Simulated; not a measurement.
# VSn: one candidate of a structure search, part 2 of 3

Where does this trial cell of VSn go when cell and atoms are let free?

DFT PBE, scalar-relativistic, plane waves, PAW. Earlier steps stand in the parts before.

**3. A loose first relaxation**

Edit input.yaml of step 2 so:

```diff
@@ -24 +24,6 @@
   spin_polarized: true
+relax:
+  adjacent_minimum: "off"
+  f_tol: 0.04
+  max_steps: 70
+  cell: { stress_tol: 0.4 }
```

Command:

```console
$ dft run input.yaml --threads 1 --pin off --max-ram 2560MiB --backend cpu --events-out ev --progress --plain --runs-dir out
```

Output:

```text
Warning: RAYON_NUM_THREADS=1 ignored (pool sized by the plan → 1); use --threads N
Engine: dft, x86_64-unknown-linux-gnu
Pseudopotentials: kind: paw
Pseudopotential: V, paw, valence charge 13, recommended cutoff 420 eV (normal), V.paw
Pseudopotential: Sn, paw, valence charge 14, recommended cutoff 420 eV (normal), Sn.paw
Functional definition: PBE
  parameter kappa = 0.804
  parameter beta = 0.06672455060314922
  exchange = pbe_x(kappa = kappa, mu = beta*pi^2/3)
  correlation = pbe_c(beta = beta)
Crystal: 2 atoms, lattice volume = 45.606 Å³
Basis set: ecut = 420 eV, 893 PW (Γ), exchange–correlation on 54×54×54 points (8 copies of the dense FFT grid, shifted against one another)
Bands: 19, of which v1, the nominal top of the filled ones, is band 14 counted from 1 (13 counted from 0)
Symmetry: 24 space group operations
Space group: F-43m (ITA 216), of the structure as read, at distance tolerance 3.6e-5 Å
Magnetic group: BNS 216.74 (UNI 1576), of the structure as read, at distance tolerance 3.6e-5 Å
k-points: 16 of 216 (time reversal used)
Non-local potential: V, projectors of the file, l = 0: 3, l = 1: 2, l = 2: 3, l = 3: 1
Non-local potential: Sn, projectors of the file, l = 0: 2, l = 1: 2, l = 2: 2, l = 3: 2
PAW form: soft (Blöchl's): semilocal exchange-correlation on the pseudo side does not see the compensation charge
PAW one-centre angular grid: V, 590 points (default); XC on 64 Gauss nodes
PAW one-centre angular grid: Sn, 590 points (default); XC on 64 Gauss nodes
Initial density: superposition of atomic densities (chi_scale 0.1, normalization cell)
Starting moments: Σ|m| = 2 μB on 1 of 2 sites
Initial wavefunctions: pseudopotential atomic-orbital guess
Functional: x = pbe(κ = 0.804, μ = 0.2195149727645171), c = pbe(β = 0.06672455060314922)
SCF iter   1: F=—  HF=-8933.387686 eV  |F-HF|=—  |Δ(HF+E_count)|=         —  Δρ=3.82e-2 (↑2.35e-2 ↓3.82e-2)  dr2=2.04e0  dr2_m=8.96e-2  M=1.943 μB ∫|m|=2.004 μB  β_m=1.00  ethr=3.10e-3  ⟨swp⟩=5.5  Hψ=2689  notcnv=0
preconditioner: auto → Kerker (q_TF=auto, 2.500 Å⁻¹)  [metal: Δε(μ)=0.003 eV  Ē_g=14.779 eV  σ=0.100 eV  W_gap=0.01  n_scr=14 (ndim 8)  ℏωp=24.0 eV  f_vac=0.000  D(μ)=6.41/eV (n_scr^D=112)]
spin=Collinear: Kerker preconditioning applied to the charge; magnetization (m = ρ↑ − ρ↓) channel mixes plain (no charge-response kernel on spin).
SCF iter   2: F=—  HF=-8933.357926 eV  |F-HF|=—  |Δ(HF+E_count)|=   2.98e-2  Δρ=3.00e-2 (↑3.00e-2 ↓1.99e-2)  dr2=2.39e-1  dr2_m=1.92e-1  M=1.255 μB ∫|m|=1.511 μB  β_m=0.30  ethr=3.10e-3  ⟨swp⟩=2.2  Hψ=1105  notcnv=0  defer=18
SCF iter   3: F=—  HF=-8933.363622 eV  |F-HF|=—  |Δ(HF+E_count)|=   5.70e-3  Δρ=2.01e-2 (↑2.01e-2 ↓1.83e-2)  dr2=1.41e-1  dr2_m=1.16e-1  M=1.205 μB ∫|m|=1.468 μB  β_m=0.30  ethr=8.87e-4  ⟨swp⟩=2.0  Hψ=740  notcnv=0  defer=18
SCF iter   4: F=—  HF=-8933.381624 eV  |F-HF|=—  |Δ(HF+E_count)|=   1.80e-2  Δρ=1.81e-2 (↑6.03e-3 ↓1.81e-2)  dr2=9.37e-2  dr2_m=5.51e-2  M=1.193 μB ∫|m|=1.449 μB  β_m=0.30  ethr=5.23e-4  ⟨swp⟩=2.0  Hψ=1166  notcnv=0  defer=18
SCF iter   5: F=—  HF=-8933.383624 eV  |F-HF|=—  |Δ(HF+E_count)|=   2.00e-3  Δρ=1.87e-2 (↑1.87e-2 ↓1.04e-2)  dr2=5.29e-2  dr2_m=8.67e-2  M=1.050 μB ∫|m|=1.321 μB  β_m=0.30  ethr=3.47e-4  ⟨swp⟩=2.3  Hψ=1186  notcnv=0  defer=18
SCF iter   6: F=—  HF=-8933.391866 eV  |F-HF|=—  |Δ(HF+E_count)|=   8.24e-3  Δρ=1.32e-2 (↑1.32e-2 ↓8.88e-3)  dr2=1.13e-2  dr2_m=5.03e-2  M=1.041 μB ∫|m|=1.294 μB  β_m=0.30  ethr=1.96e-4  ⟨swp⟩=2.0  Hψ=779  notcnv=0  defer=18
SCF iter   7: F=—  HF=-8933.398161 eV  |F-HF|=—  |Δ(HF+E_count)|=   6.30e-3  Δρ=8.97e-3 (↑7.05e-3 ↓8.97e-3)  dr2=2.34e-3  dr2_m=2.67e-2  M=1.040 μB ∫|m|=1.280 μB  β_m=0.30  ethr=4.18e-5  ⟨swp⟩=2.4  Hψ=970  notcnv=0  defer=18
SCF iter   8: F=—  HF=-8933.402495 eV  |F-HF|=—  |Δ(HF+E_count)|=   4.33e-3  Δρ=7.12e-3 (↑5.92e-3 ↓7.12e-3)  dr2=9.39e-4  dr2_m=1.77e-2  M=1.028 μB ∫|m|=1.257 μB  β_m=0.30  ethr=8.68e-6  ⟨swp⟩=1.7  Hψ=644  notcnv=0  defer=18
Mixer restart at iter 8: flushing history
spin-set hold released at iteration 8 (site moments contracting): the magnetisation degrees of freedom join the quasi-Newton model from the next iteration; the mixer history was flushed
SCF iter   9: F=—  HF=-8933.405328 eV  |F-HF|=—  |Δ(HF+E_count)|=   2.83e-3  Δρ=5.59e-3 (↑5.59e-3 ↓5.37e-3)  dr2=5.03e-5  dr2_m=1.25e-2  M=1.016 μB ∫|m|=1.235 μB  β_m=0.57  ethr=3.48e-6  ⟨swp⟩=1.6  Hψ=685  notcnv=0  defer=18
SCF iter  10: F=—  HF=-8933.412547 eV  |F-HF|=—  |Δ(HF+E_count)|=   7.22e-3  Δρ=3.28e-3 (↑1.75e-3 ↓3.28e-3)  dr2=1.27e-2  dr2_m=2.68e-4  M=0.997 μB ∫|m|=1.180 μB  β_m=0.50  ethr=1.86e-7  ⟨swp⟩=3.0  Hψ=1370  notcnv=0  defer=18
SCF iter  11: F=—  HF=-8933.411195 eV  |F-HF|=—  |Δ(HF+E_count)|=   1.35e-3  Δρ=5.00e-4 (↑5.00e-4 ↓4.03e-4)  dr2=3.46e-5  dr2_m=7.23e-5  M=0.975 μB ∫|m|=1.149 μB  β_m=0.75  ethr=1.86e-7  ⟨swp⟩=3.0  Hψ=1311  notcnv=0  defer=18
SCF iter  12: F=—  HF=-8933.411271 eV  |F-HF|=—  |Δ(HF+E_count)|=   7.59e-5  Δρ=1.90e-4 (↑1.90e-4 ↓1.67e-4)  dr2=6.97e-6  dr2_m=1.12e-5  M=0.974 μB ∫|m|=1.141 μB  β_m=0.87  ethr=1.28e-7  ⟨swp⟩=2.5  Hψ=861  notcnv=0  defer=18
SCF iter  13: F=—  HF=-8933.411291 eV  |F-HF|=—  |Δ(HF+E_count)|=   1.98e-5  Δρ=4.43e-5 (↑2.24e-5 ↓4.43e-5)  dr2=1.82e-6  dr2_m=2.31e-7  M=0.974 μB ∫|m|=1.137 μB  β_m=0.94  ethr=2.58e-8  ⟨swp⟩=2.3  Hψ=986  notcnv=0  defer=18
SCF iter  14: F=—  HF=-8933.411292 eV  |F-HF|=—  |Δ(HF+E_count)|=   6.88e-7  Δρ=1.05e-5 (↑9.76e-6 ↓1.05e-5)  dr2=1.50e-7  dr2_m=1.55e-8  M=0.973 μB ∫|m|=1.136 μB  β_m=0.97  ethr=6.74e-9  ⟨swp⟩=2.8  Hψ=984  notcnv=0  defer=18
iter 15 did not close the SCF: its close was put off for a magnetic moment that had not settled (scf_convergence_deferred on its scf_iter line)
SCF iter  15: F=-8933.411292 eV  HF=-8933.411292 eV  |F-HF|=1.83e-8  |Δ(HF+E_count)|=   3.84e-8  Δρ=7.41e-6 (↑3.40e-6 ↓7.41e-6)  dr2=3.78e-8  dr2_m=6.37e-9  M=0.973 μB ∫|m|=1.136 μB  β_m=0.98  ethr=3.70e-10  ⟨swp⟩=7.0  Hψ=2219  notcnv=0
SCF iter  16: F=-8933.411292 eV  HF=-8933.411292 eV  |F-HF|=1.51e-9  |Δ(HF+E_count)|=   1.07e-8  Δρ=1.92e-6 (↑1.92e-6 ↓7.12e-7)  dr2=3.16e-9  dr2_m=2.88e-10  M=0.973 μB ∫|m|=1.136 μB  ethr=1.40e-10  ⟨swp⟩=2.1  Hψ=1877  notcnv=0
SCF 1 converged in 16 iterations: F = -8933.411292 eV  dr2 = 3.16e-9
relax step   1: F+E_penalty+E_count = -8933.41129155 eV  Δ(F+E_penalty+E_count) = +0.000e0 eV  max|allowed force component| = 1.342e-16 eV/Å  Δτ_max = 0.0000 Å  P = +19.560 GPa  Ω = 45.606 Å³  (16 SCF iters, dr2 threshold 1.00e-7 eV, accepted)
Crystal: 2 atoms, lattice volume = 52.607 Å³
Basis set: ecut = 420 eV, 965 PW (Γ), exchange–correlation on 54×54×54 points (8 copies of the dense FFT grid, shifted against one another)
Initial density: handed on by an earlier stage of this run
Starting moments: Σ|m| = 2 μB on 1 of 2 sites; this step starts from the density that it was given
Initial wavefunctions: those handed on with the density
iter 1 solved again at ethr=6.02e-4 eV; its pass at ethr=3.10e-3 eV (dr2=1.62e-1 eV) is discarded
SCF iter   1: F=—  HF=-8933.942741 eV  |F-HF|=—  |Δ(HF+E_count)|=         —  Δρ=1.15e-2 (↑4.53e-3 ↓1.15e-2)  dr2=1.65e-1  dr2_m=1.30e-2  M=0.970 μB ∫|m|=1.189 μB  β_m=0.30  ethr=6.02e-4  ⟨swp⟩=1.0  Hψ=3803  notcnv=0
preconditioner: auto → Kerker (q_TF=auto, 2.441 Å⁻¹)  [metal: Δε(μ)=0.026 eV  Ē_g=14.766 eV  σ=0.100 eV  W_gap=0.15  n_scr=14 (ndim 8)  ℏωp=22.3 eV  f_vac=0.005  D(μ)=3.86/eV (n_scr^D=50)]
spin=Collinear: Kerker preconditioning applied to the charge; magnetization (m = ρ↑ − ρ↓) channel mixes plain (no charge-response kernel on spin).
SCF iter   2: F=—  HF=-8933.929160 eV  |F-HF|=—  |Δ(HF+E_count)|=   1.36e-2  Δρ=5.94e-3 (↑5.94e-3 ↓5.24e-3)  dr2=7.95e-3  dr2_m=1.33e-2  M=0.995 μB ∫|m|=1.228 μB  β_m=0.33  ethr=6.02e-4  ⟨swp⟩=2.0  Hψ=791  notcnv=0
SCF iter   3: F=—  HF=-8933.931441 eV  |F-HF|=—  |Δ(HF+E_count)|=   2.28e-3  Δρ=4.21e-3 (↑4.21e-3 ↓4.03e-3)  dr2=4.95e-3  dr2_m=7.30e-3  M=0.999 μB ∫|m|=1.241 μB  β_m=0.35  ethr=2.94e-5  ⟨swp⟩=1.4  Hψ=642  notcnv=0
SCF iter   4: F=—  HF=-8933.933575 eV  |F-HF|=—  |Δ(HF+E_count)|=   2.13e-3  Δρ=2.38e-3 (↑2.38e-3 ↓1.89e-3)  dr2=1.33e-3  dr2_m=1.94e-3  M=1.007 μB ∫|m|=1.267 μB  β_m=0.70  ethr=1.83e-5  ⟨swp⟩=1.9  Hψ=857  notcnv=0
SCF iter   5: F=—  HF=-8933.934500 eV  |F-HF|=—  |Δ(HF+E_count)|=   9.25e-4  Δρ=1.78e-4 (↑1.19e-4 ↓1.78e-4)  dr2=4.52e-5  dr2_m=5.10e-6  M=1.014 μB ∫|m|=1.299 μB  β_m=0.84  ethr=4.93e-6  ⟨swp⟩=2.5  Hψ=1035  notcnv=0
SCF iter   6: F=—  HF=-8933.934532 eV  |F-HF|=—  |Δ(HF+E_count)|=   3.17e-5  Δρ=5.71e-5 (↑5.71e-5 ↓4.41e-5)  dr2=7.58e-6  dr2_m=1.27e-7  M=1.015 μB ∫|m|=1.303 μB  β_m=0.92  ethr=1.67e-7  ⟨swp⟩=2.0  Hψ=751  notcnv=0
SCF iter   7: F=—  HF=-8933.934534 eV  |F-HF|=—  |Δ(HF+E_count)|=   2.89e-6  Δρ=1.85e-5 (↑1.85e-5 ↓1.25e-5)  dr2=5.15e-7  dr2_m=5.68e-8  M=1.015 μB ∫|m|=1.303 μB  β_m=0.96  ethr=2.81e-8  ⟨swp⟩=2.1  Hψ=738  notcnv=0
iter 8 did not close the SCF: its close was put off for a magnetic moment that had not settled (scf_convergence_deferred on its scf_iter line)
SCF iter   8: F=-8933.934535 eV  HF=-8933.934535 eV  |F-HF|=8.81e-9  |Δ(HF+E_count)|=   3.00e-7  Δρ=5.34e-6 (↑5.34e-6 ↓4.41e-6)  dr2=5.46e-8  dr2_m=5.66e-9  M=1.015 μB ∫|m|=1.303 μB  β_m=0.98  ethr=7.41e-10  ⟨swp⟩=5.4  Hψ=2345  notcnv=0
SCF iter   9: F=-8933.934535 eV  HF=-8933.934535 eV  |F-HF|=2.73e-10  |Δ(HF+E_count)|=   2.26e-8  Δρ=1.29e-6 (↑1.29e-6 ↓1.27e-6)  dr2=3.23e-9  dr2_m=1.66e-10  M=1.015 μB ∫|m|=1.303 μB  ethr=2.02e-10  ⟨swp⟩=1.5  Hψ=1771  notcnv=0
SCF 2 converged in 9 iterations: F = -8933.934535 eV  dr2 = 3.23e-9
relax step   2: F+E_penalty+E_count = -8933.93453481 eV  Δ(F+E_penalty+E_count) = -5.232e-1 eV  max|allowed force component| = 1.810e-16 eV/Å  Δτ_max = 0.0000 Å  P = +5.928 GPa  Ω = 52.607 Å³  energy of the carried Pulay correction = -2.040e-3 eV  (9 SCF iters, dr2 threshold 2.00e-7 eV, accepted)
Crystal: 2 atoms, lattice volume = 56.361 Å³
Basis set: ecut = 420 eV, 1067 PW (Γ), exchange–correlation on 54×54×54 points (8 copies of the dense FFT grid, shifted against one another)
iter 1 solved again at ethr=7.12e-5 eV; its pass at ethr=3.10e-3 eV (dr2=1.92e-2 eV) is discarded
SCF iter   1: F=—  HF=-8934.016550 eV  |F-HF|=—  |Δ(HF+E_count)|=         —  Δρ=4.32e-3 (↑1.62e-3 ↓4.32e-3)  dr2=2.00e-2  dr2_m=2.75e-3  M=1.005 μB ∫|m|=1.335 μB  β_m=0.30  ethr=7.12e-5  ⟨swp⟩=1.0  Hψ=3409  notcnv=0
preconditioner: auto → Kerker (q_TF=auto, 2.413 Å⁻¹)  [metal: Δε(μ)=0.030 eV  Ē_g=14.444 eV  σ=0.100 eV  W_gap=0.17  n_scr=14 (ndim 8)  ℏωp=21.6 eV  f_vac=0.006  D(μ)=4.34/eV (n_scr^D=58)]
spin=Collinear: Kerker preconditioning applied to the charge; magnetization (m = ρ↑ − ρ↓) channel mixes plain (no charge-response kernel on spin).
SCF iter   2: F=—  HF=-8934.015389 eV  |F-HF|=—  |Δ(HF+E_count)|=   1.16e-3  Δρ=2.72e-3 (↑2.72e-3 ↓2.00e-3)  dr2=1.40e-3  dr2_m=2.53e-3  M=1.013 μB ∫|m|=1.349 μB  β_m=0.33  ethr=7.12e-5  ⟨swp⟩=2.0  Hψ=678  notcnv=0
SCF iter   3: F=—  HF=-8934.015848 eV  |F-HF|=—  |Δ(HF+E_count)|=   4.59e-4  Δρ=1.74e-3 (↑1.74e-3 ↓1.63e-3)  dr2=9.11e-4  dr2_m=1.30e-3  M=1.014 μB ∫|m|=1.353 μB  β_m=0.28  ethr=5.19e-6  ⟨swp⟩=1.1  Hψ=667  notcnv=0
SCF iter   4: F=—  HF=-8934.016222 eV  |F-HF|=—  |Δ(HF+E_count)|=   3.75e-4  Δρ=1.14e-3 (↑1.14e-3 ↓9.37e-4)  dr2=3.46e-4  dr2_m=4.90e-4  M=1.017 μB ∫|m|=1.362 μB  β_m=0.71  ethr=3.38e-6  ⟨swp⟩=1.0  Hψ=608  notcnv=0
SCF iter   5: F=—  HF=-8934.016477 eV  |F-HF|=—  |Δ(HF+E_count)|=   2.55e-4  Δρ=6.51e-5 (↑6.01e-5 ↓6.51e-5)  dr2=8.73e-6  dr2_m=6.29e-7  M=1.022 μB ∫|m|=1.380 μB  β_m=0.83  ethr=1.28e-6  ⟨swp⟩=2.5  Hψ=1030  notcnv=0
SCF iter   6: F=—  HF=-8934.016485 eV  |F-HF|=—  |Δ(HF+E_count)|=   7.80e-6  Δρ=2.37e-5 (↑2.37e-5 ↓1.76e-5)  dr2=1.13e-6  dr2_m=2.55e-8  M=1.022 μB ∫|m|=1.381 μB  β_m=0.91  ethr=3.23e-8  ⟨swp⟩=2.1  Hψ=789  notcnv=0
iter 7 did not close the SCF: its close was put off for a magnetic moment that had not settled (scf_convergence_deferred on its scf_iter line)
SCF iter   7: F=-8934.016486 eV  HF=-8934.016486 eV  |F-HF|=2.44e-8  |Δ(HF+E_count)|=   5.80e-7  Δρ=8.55e-6 (↑8.55e-6 ↓4.92e-6)  dr2=1.44e-7  dr2_m=5.28e-9  M=1.022 μB ∫|m|=1.381 μB  β_m=0.96  ethr=7.41e-10  ⟨swp⟩=6.0  Hψ=2567  notcnv=0
SCF iter   8: F=-8934.016486 eV  HF=-8934.016486 eV  |F-HF|=2.25e-9  |Δ(HF+E_count)|=   4.97e-8  Δρ=3.53e-6 (↑3.53e-6 ↓1.60e-6)  dr2=1.45e-8  dr2_m=1.67e-9  M=1.022 μB ∫|m|=1.381 μB  ethr=5.33e-10  ⟨swp⟩=2.0  Hψ=2099  notcnv=0
SCF 3 converged in 8 iterations: F = -8934.016486 eV  dr2 = 1.45e-8
relax step   3: F+E_penalty+E_count = -8934.01648577 eV  Δ(F+E_penalty+E_count) = -8.195e-2 eV  max|allowed force component| = 4.106e-17 eV/Å  Δτ_max = 0.0000 Å  P = +1.384 GPa  Ω = 56.361 Å³  energy of the carried Pulay correction = -3.020e-3 eV  (8 SCF iters, dr2 threshold 2.00e-7 eV, accepted)
[... 14 lines left out ...]
relax step   4: F+E_penalty+E_count = -8934.02207409 eV  Δ(F+E_penalty+E_count) = -5.588e-3 eV  max|allowed force component| = 1.278e-16 eV/Å  Δτ_max = 0.0000 Å  P = +0.147 GPa  Ω = 57.612 Å³  energy of the carried Pulay correction = -3.331e-3 eV  (7 SCF iters, dr2 threshold 2.00e-7 eV, accepted)
[... 12 lines left out ...]
relax step   5: F+E_penalty+E_count = -8934.03019485 eV  Δ(F+E_penalty+E_count) = -8.121e-3 eV  max|allowed force component| = 1.596e-16 eV/Å  Δτ_max = 0.0000 Å  P = +0.407 GPa  Ω = 57.612 Å³  stress off target by 4.07e-1 GPa  SCF on the basis re-selected at this cell (its energy is not comparable with the rows above)  (6 SCF iters)
[... 12 lines left out ...]
relax step   6: F+E_penalty+E_count = -8934.03071225 eV  Δ(F+E_penalty+E_count) = -5.174e-4 eV  max|allowed force component| = 1.821e-16 eV/Å  Δτ_max = 0.0000 Å  P = +0.047 GPa  Ω = 58.035 Å³  energy of the carried Pulay correction = -7.814e-5 eV  (6 SCF iters, dr2 threshold 2.00e-7 eV, accepted)
iter 1 solved again at ethr=1.57e-7 eV; its pass at ethr=3.10e-3 eV (dr2=4.24e-5 eV) is discarded
SCF iter   1: F=—  HF=-8934.030787 eV  |F-HF|=—  |Δ(HF+E_count)|=         —  Δρ=2.70e-5 (↑2.70e-5 ↓2.24e-5)  dr2=9.06e-8  dr2_m=5.93e-9  M=1.027 μB ∫|m|=1.420 μB  β_m=0.30  ethr=1.57e-7  ⟨swp⟩=3.3  Hψ=4309  notcnv=0
preconditioner: auto → Kerker (q_TF=auto, 2.402 Å⁻¹)  [metal: Δε(μ)=0.014 eV  Ē_g=14.310 eV  σ=0.100 eV  W_gap=0.08  n_scr=14 (ndim 8)  ℏωp=21.2 eV  f_vac=0.005  D(μ)=4.91/eV (n_scr^D=58)]
spin=Collinear: Kerker preconditioning applied to the charge; magnetization (m = ρ↑ − ρ↓) channel mixes plain (no charge-response kernel on spin).
SCF iter   2: F=—  HF=-8934.030799 eV  |F-HF|=—  |Δ(HF+E_count)|=   1.19e-5  Δρ=1.90e-5 (↑1.90e-5 ↓1.55e-5)  dr2=4.15e-8  dr2_m=3.67e-9  M=1.027 μB ∫|m|=1.420 μB  β_m=0.35  ethr=3.35e-10  ⟨swp⟩=2.8  Hψ=1056  notcnv=0
SCF iter   3: F=—  HF=-8934.030807 eV  |F-HF|=—  |Δ(HF+E_count)|=   7.62e-6  Δρ=1.25e-5 (↑1.25e-5 ↓1.04e-5)  dr2=1.48e-8  dr2_m=1.41e-9  M=1.027 μB ∫|m|=1.420 μB  β_m=0.55  ethr=1.54e-10  ⟨swp⟩=1.0  Hψ=608  notcnv=0
SCF iter   4: F=—  HF=-8934.030813 eV  |F-HF|=—  |Δ(HF+E_count)|=   5.99e-6  Δρ=1.68e-6 (↑1.68e-6 ↓1.50e-6)  dr2=3.16e-9  dr2_m=7.30e-11  M=1.027 μB ∫|m|=1.420 μB  β_m=0.77  ethr=5.50e-11  ⟨swp⟩=2.6  Hψ=901  notcnv=0
SCF iter   5: F=-8934.030813 eV  HF=-8934.030813 eV  |F-HF|=4.69e-10  |Δ(HF+E_count)|=   7.77e-8  Δρ=3.82e-7 (↑3.82e-7 ↓3.29e-7)  dr2=4.12e-10  dr2_m=1.89e-11  M=1.027 μB ∫|m|=1.420 μB  ethr=4.74e-12  ⟨swp⟩=4.5  Hψ=1886  notcnv=0
SCF 7 converged in 5 iterations: F = -8934.030813 eV  dr2 = 4.12e-10
relax step   7: F+E_penalty+E_count = -8934.03081294 eV  Δ(F+E_penalty+E_count) = -1.007e-4 eV  max|allowed force component| = 1.706e-16 eV/Å  Δτ_max = 0.0000 Å  P = +0.044 GPa  Ω = 58.035 Å³  stress off target by 4.37e-2 GPa  SCF on the basis re-selected at this cell (its energy is not comparable with the rows above)  (5 SCF iters)
basis re-selected at this cell: Δ(F+E_penalty+E_count) = -1.007e-4 eV, ΔP = -0.003 GPa vs the last step (what re-selecting the basis moved, of the pressure what is left beyond the Pulay correction that the steps carried, after the strain that the cell walked since its last selection, with what the two solves' SCF thresholds leave and, on support functions, any second-order correction that the steps lacked; it is no measure of the basis error at this ecutwfc). This SCF's stress stands 4.37e-2 GPa from its target on what of the cell is left free (relax.cell.stress_tol is 4.00e-1 GPa) and its largest allowed force component is 1.71e-16 eV/Å (relax.f_tol is 4.00e-2 eV/Å): within both
SCF converged after 5 iterations
Magnetization: 1.0274 μB (14.0137 up, 12.9863 down)
Absolute magnetization: 1.4249 μB (∫|ρ↑−ρ↓|, with the PAW one-centre terms)
Spin contamination: 0.0635 ħ² per cell (⟨S²⟩ above its minimum at these occupations)
Per-site moments (μB) at R_I (Å): [(1.096378168273019, 1.0977590113102058), (-0.09050529193902333, 1.0977590113102058)]
Free energy (F): -8934.030813 eV
Harris-Foulkes:  -8934.030813 eV  (|F-HF|=4.69e-10)
Internal energy: -8934.006266 eV  (E = F + TS)
E sigma→0 (E₀):  -8934.018540 eV
Entropy (-TS):   -0.024547 eV (-12.273 meV/atom)
Fermi energy:    7.265583 eV
--- Per-component energies (eV) ---
  E_band       = -381.898953
  E_kinetic    = 519.655951
  E_local      = -2619.106101  (includes V_loc(G=0)·N_el)
  E_nonlocal   = -73.337462
  E_hartree    = 1302.482574
  E_xc         = -509.497452
  E_vxc        = -256.765533  (∫ρ·V_xc dr)
  E_paw        = -5251.777557  (= ΣΔE_a)
  E_vpaw       = -557.311805  (= ΣTr[D̂ρ^β])
  E_aug_tail   = 0.000258  (compensation charges beyond the density's cutoff)
  E_ewald      = -2302.426478
  E_smearing   = -0.024547  (= −TS)
  E_closure    = 0.000000  (closes the sum)
  Σ components = -8934.030813   (vs F -8934.030813, Δ=0.00e0)
--- Forces (eV/Å), atoms counted from 1 ---
  atom   1  V      0.00000000    -0.00000000    -0.00000000
  atom   2  Sn    -0.00000000     0.00000000     0.00000000
  max |Σ_I F_I| component: 2.88e-16 eV/Å
--- Stress (GPa, compression-positive) ---
        0.043708      -0.000000      -0.000000
       -0.000000       0.043708       0.000000
       -0.000000       0.000000       0.043708
  P = ⅓ Tr σ = 0.0437 GPa (0.437 kbar)
--- Band table (eV; the first three rows and the last of 32) ---
  k-point 0 ↑: bands = ["-57.3420", "-31.2058", "-31.2058", "-31.2058", "-12.9501", "-12.9501", "-12.9501", "-12.9159", "-12.9159", "-0.6553", "6.1145", "6.1145", "6.1145", "7.2341", "7.2341", "12.6343", "12.6343", "12.6343", "12.6791"]
  k-point 1 ↑: bands = ["-57.3420", "-31.2065", "-31.2058", "-31.2058", "-12.9515", "-12.9493", "-12.9493", "-12.9151", "-12.9151", "-0.3868", "5.8240", "6.1809", "6.1809", "7.2125", "7.2125", "10.3244", "11.9424", "11.9424", "13.1944"]
  k-point 2 ↑: bands = ["-57.3419", "-31.2080", "-31.2060", "-31.2060", "-12.9544", "-12.9477", "-12.9477", "-12.9138", "-12.9138", "0.2894", "5.1130", "6.2659", "6.2659", "7.2660", "7.2660", "8.3081", "11.0677", "11.0677", "13.1704"]
  k-point 15 ↓: bands = ["-56.1953", "-30.0748", "-30.0734", "-30.0727", "-12.9878", "-12.9768", "-12.9718", "-12.9455", "-12.9372", "1.1972", "5.1760", "6.3430", "7.0722", "7.6502", "8.2873", "8.5894", "8.9139", "9.5514", "13.9460"]
--- Relaxed structure (5 steps of the walk, 5 accepted, 2 SCFs on fresh bases) ---
  F+E_penalty+E_count = -8934.03081294 eV   max|allowed force component| = 1.706e-16 eV/Å   (the final SCF, on the basis selected at the relaxed cell)
  cell:  # Å, volume = 58.0346 Å³
    - [4.432973668619163e-33, 3.072928294231684, 3.072928294231684]
    - [3.072928294231684, -2.0763641034049526e-33, 3.072928294231684]
    - [3.072928294231684, 3.072928294231684, 6.611245212682027e-33]
  atoms:
    - { symbol: V, position: [0.75, 0.75, 0.75] }
    - { symbol: Sn, position: [-3.4170483764634816e-34, 8.213650445287997e-34, -5.581886478322334e-34] }
--- Löwdin populations: 2 sites ---
  site symbol       q [e]    m [muB]
     0      V     12.3491     1.3490
     1     Sn     14.5765    -0.3393
  spilling = 0.002754 (of n_electrons = 27.000000)
```

Run time: 40 s. Hardware: 1 thread of Intel Xeon Platinum 8259CL at 2.50GHz (Skylake/Cascade Lake), shared host; peak memory 0.39 GiB.

Step by step:

| step | E - E(step 1) (eV/cell) | largest force component (eV/Å) | pressure (GPa) | volume (Å³) |
| --- | --- | --- | --- | --- |
| 1 | 0.0000 | 0.0000 | 19.56 | 45.61 |
| 2 | -0.5232 | 0.0000 | 5.93 | 52.61 |
| 3 | -0.6052 | 0.0000 | 1.38 | 56.36 |
| 4 | -0.6108 | 0.0000 | 0.15 | 57.61 |
| 5 | -0.6189 | 0.0000 | 0.41 | 57.61 |
| 6 | -0.6194 | 0.0000 | 0.05 | 58.03 |
| 7 | -0.6195 | 0.0000 | 0.04 | 58.03 |

Step 1 is the start. Steps 5, 7 each repeat the geometry before them on a plane-wave basis chosen anew, so the energy can jump there without any move.

Lengths and angles in the start's conventional setting:

|  | before | after | change |
| --- | --- | --- | --- |
| a (Å) | 5.671 | 6.146 | +8.4 % |
| b (Å) | 5.671 | 6.146 | +8.4 % |
| c (Å) | 5.671 | 6.146 | +8.4 % |
| volume (Å³/atom) | 22.80 | 29.02 | +27.3 % |
| shortest distance (Å) | 2.456 | 2.661 | +8.4 % |
| space group (0.01 Å) | F-43m | F-43m | same |

The run keeps the 24 symmetry operations of the start, so it could not have lowered the symmetry.

By site:

```
atom  moment in the atom's sphere (μB)  Löwdin electrons
  V1                              1.10             12.35
 Sn2                             -0.09             14.58
```

(Continued in part 3 of 3.)
